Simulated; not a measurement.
## Na₂NiO₂: relaxation

Launch command:

```bash
dft run input.yaml --threads 1 --pin off --max-ram 2560MiB --backend cpu --events-out ev --progress --plain --runs-dir out
```

Input:

```yaml
crystal:
  lattice:
    - [0.0, 3.026541, 0.0]
    - [4.449084, 0.0, 0.0]
    - [2.224542, 1.513271, -4.651888]
  atoms:
    - { symbol: Na, position: [0.32, 0.32, 0.36] }
    - { symbol: Na, position: [0.68, 0.68, 0.64] }
    - { symbol: O, position: [0.36, 0.86, 0.28] }
    - { symbol: O, position: [0.64, 0.14, 0.72] }
    - { symbol: Ni, position: [0.0, 0.0, 0.0] }
  symmetry: { tolerance: 0.0003 }
kpoints:
  mp_grid: { grid: [6, 6, 6], shift: [0, 0, 0] }
magnetization:
  spin_polarized: false
scf:
  occupations: { method: fermi_dirac }
  mixing: { preconditioner: resta }
hamiltonian:
  pseudopotentials: { kind: nc }
  xc: pbesol
basis:
  ecutwfc: 420
output:
  forces: true
  stress: true
  eigenvalues: true
relax:
  max_steps: 40
  cell: {}
  f_tol: 0.005
  max_displacement: 0.5
```

Output (shortened):

```
Warning: basis.ecutwfc = 420 eV is below the records' recommended 1333.357926 eV, and the density's cutoff is lower with it unless basis.ecutrho_ratio is high enough to keep the records' dens […]
Warning: RAYON_NUM_THREADS=1 ignored (pool sized by the plan → 1); use --threads N
Pseudopotentials: kind: nc
Pseudopotential: Na, nc, valence charge 9, recommended cutoff 1197.300995 eV (normal), Na.nc.paw (PseudoDojo's, or run here from an input of PseudoDojo's: the run reads no file of this project's for it)
Pseudopotential: O, nc, valence charge 6, recommended cutoff 1142.878222 eV (normal), O.nc.paw (PseudoDojo's, or run here from an input of PseudoDojo's: the run reads no file of this project's for it)
Pseudopotential: Ni, nc, valence charge 18, recommended cutoff 1333.357926 eV (normal), Ni.nc.paw (PseudoDojo's, or run here from an input of PseudoDojo's: the run reads no file of this project's for it)
Functional definition: PBEsol
  exchange = pbesol_x
  correlation = pbesol_c
Crystal: 5 atoms, lattice volume = 62.639 Å³
Basis set: ecut = 420 eV, 1217 PW (Γ), exchange–correlation on 48×60×72 points (8 copies of the dense FFT grid, shifted against one another)
Bands: 29, of which v1, the nominal top of the filled ones, is band 24 counted from 1 (23 counted from 0)
Symmetry: 8 space group operations
Space group: Immm (ITA 71), of the structure as read, at distance tolerance 1.2e-3 Å
k-points: 46 of 216
[… 2 lines left out …]
Initial density: superposition of atomic densities (chi_scale 0.1, normalization cell, long waves kept (reshape's long-wave potential 0.01 eV rms))
Functional: x = pbesol(κ = 0.804, μ = 0.123457), c = pbesol(β = 0.046)
SCF iter   1: F=—  HF=-7750.872324 eV  Δρ=7.38e-1  dr2=2.13e2
SCF iter   2: F=—  HF=-7768.464125 eV  Δρ=5.31e-1  dr2=1.98e2  defer=1
SCF iter   3: F=—  HF=-7708.179771 eV  Δρ=2.75e-1  dr2=1.99e1  defer=1
SCF iter   4: F=—  HF=-7702.259552 eV  Δρ=1.12e-1  dr2=2.54e0  defer=1
[… 3 lines left out …]
SCF iter   8: F=—  HF=-7701.439077 eV  Δρ=6.98e-4  dr2=3.01e-4
SCF iter   9: F=—  HF=-7701.439033 eV  Δρ=2.82e-4  dr2=5.73e-5
SCF iter  10: F=—  HF=-7701.437599 eV  Δρ=5.35e-5  dr2=1.06e-6
SCF iter  11: F=-7701.437599 eV  HF=-7701.437599 eV  Δρ=6.88e-6  dr2=2.27e-8
relax step   1: F+E_penalty+E_count = -7701.437599 eV  Δ(F+E_penalty+E_count) = +0.000e0 eV  max|allowed force component| = 2.479e0 eV/Å  Δτ_max = 0.0000 Å  P = -19.281 GPa  Ω = 62.639 Å³  (1 […]
relax step   2: F+E_penalty+E_count = -7725.200865 eV  Δ(F+E_penalty+E_count) = -2.376e1 eV  max|allowed force component| = 4.637e-1 eV/Å  Δτ_max = 0.0615 Å  P = +55.924 GPa  Ω = 59.535 Å³  e […]
relax step   3: F+E_penalty+E_count = -7708.941918 eV  Δ(F+E_penalty+E_count) = -7.504e0 eV  max|allowed force component| = 1.312e0 eV/Å  Δτ_max = 0.0330 Å  P = +2.647 GPa  Ω = 61.702 Å³  ene […]
[… 35 lines left out …]
relax step  39: F+E_penalty+E_count = -7701.907004 eV  Δ(F+E_penalty+E_count) = +7.695e0 eV  max|allowed force component| = 1.949e-1 eV/Å  Δτ_max = 0.0000 Å  P = -1.598 GPa  Ω = 58.755 Å³  stress off target by 7.24e0 GPa […]
relax step  40: F+E_penalty+E_count = -7704.940492 eV  Δ(F+E_penalty+E_count) = -3.033e0 eV  max|allowed force component| = 1.972e-2 eV/Å  Δτ_max = 0.0175 Å  P = -0.387 GPa  Ω = 58.392 Å³  en […]
Error: variable-cell relaxation did not converge after 40 `relax_step` rows, as none of its last 5 fresh-basis SCF(s) at a relaxed cell met both thresholds with a finite energy. The last miss […]
SCF 40 converged in 10 iterations: F = -7704.940492 eV  dr2 = 7.00e-12
Step failed. What follows is not a result of the run: it is the report of the last solve that finished, which converged after 10 SCF iterations.
Free energy (F): -7704.940492 eV
Harris-Foulkes:  -7704.940492 eV  (|F-HF|=7.28e-12)
Internal energy: -7704.937324 eV  (E = F + TS)
E sigma→0 (E₀):  -7704.938908 eV
Entropy (-TS):   -0.003169 eV (-0.634 meV/atom)
Fermi energy:    9.157001 eV
[… 14 lines left out …]
  atom   2  Na    -0.000000    -0.000000     0.002069
  atom   3  O     -0.000000     0.000000    -0.019716
  atom   4  O      0.000000    -0.000000     0.019716
  atom   5  Ni     0.000000     0.000000     0.000000
  max |Σ_I F_I| component: 3.79e-29 eV/Å
--- Stress (GPa, compression-positive) ---
    -1346.291464       0.000000       0.000000
        0.000000   -1315.744652       0.000000
        0.000000       0.000000   -1324.369351
  P = ⅓ Tr σ = -1328.8018 GPa (-13288.018 kbar)
End of that report.
```

The run did not converge.

Caveats: no spin polarisation, so a magnetic state may lie lower; the cutoff lies below the datasets' advice; the k mesh is coarse if the cell is a metal.

Time: 75 s of wall time on 1 CPU thread(s) of a shared host, from atoms.
